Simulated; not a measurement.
# Monolayer of WSe2, 3 atoms, biaxial strain +2.0 %

Aim: the perfect cell at several levels of theory (PBEsol, HSE06 and r²SCAN), as the reference that defects and stacks are counted from.

Method: density functional theory, PAW datasets, plane waves.

### Step 1. The system as built

3 atoms (1 W, 2 Se); a = 3.336 Å, b = 3.336 Å, c = 18.000 Å, α = 90.00°, β = 90.00°, γ = 120.00°.

The runs, in order: (2) PBEsol relaxation at a 9×9×1 mesh, on 1 × NVIDIA GB300 with 8 threads of Arm Neoverse-V2; (3) HSE06 single point at a 6×6×1 mesh, on 1 × NVIDIA GB300 with 8 threads of Arm Neoverse-V2; (4) r²SCAN single point at a 6×6×1 mesh, on 1 × NVIDIA GB300 with 8 threads of Arm Neoverse-V2.

### Step 2. PBEsol relaxation in the fixed cell

Contents of in.yaml:

```yaml
crystal:
  lattice:
    - [3.335687, 0.000000, 0.000000]
    - [-1.667843, 2.888789, 0.000000]
    - [0.000000, 0.000000, 18.000000]
  atoms:
    - { symbol: W, position: [0.333333, 0.666667, 0.500000] }
    - { symbol: Se, position: [0.666667, 0.333333, 0.592929] }
    - { symbol: Se, position: [0.666667, 0.333333, 0.407071] }
kpoints:
  mp_grid: { grid: [9, 9, 1] }
hamiltonian:
  xc: pbesol
scf:
  occupations: { method: fermi_dirac, width: 0.01 }
relax:
  f_tol: 0.03
  max_steps: 80
  escape_saddle: false
  adjacent_minimum: "off"
output:
  forces: true
  eigenvalues: true
  populations: true
```

After this run come: HSE06 single point; r²SCAN single point.

**Question.** What will these runs give? Wanted: for each run, top filled to lowest empty; top filled below vacuum; energy.

As calculated:

| level | time | k points | top filled to lowest empty (eV) | top filled below vacuum (eV) | energy (eV/atom) |
| --- | --- | --- | --- | --- | --- |
| PBEsol, relaxation | 2.1 s (GPU) | 9×9×1 | 1.44 | 5.23 | -7035.5637 |
| HSE06 | 5.8 s (GPU) | 6×6×1 | 1.88 | 5.54 | -7109.5333 |
| r²SCAN | 1.7 s (GPU) | 6×6×1 | 1.55 | 5.37 | -7118.4455 |

```
     quantity                             value
   relaxation  2 recorded steps, 0.01 eV gained
largest shift     0.03 Å (Se2 and others alike)
```

**In words.** The relaxation lowers the energy by 0.01 eV; the largest shift is 0.03 Å (Se2 and others alike). At the same k points, r²SCAN gives a spacing 0.33 eV smaller than the 1.88 eV of HSE06. The relaxation ran on other k points, so part of any difference from the later rows can come from the mesh. No spin–orbit coupling is included; with elements this heavy it would shift the edges.
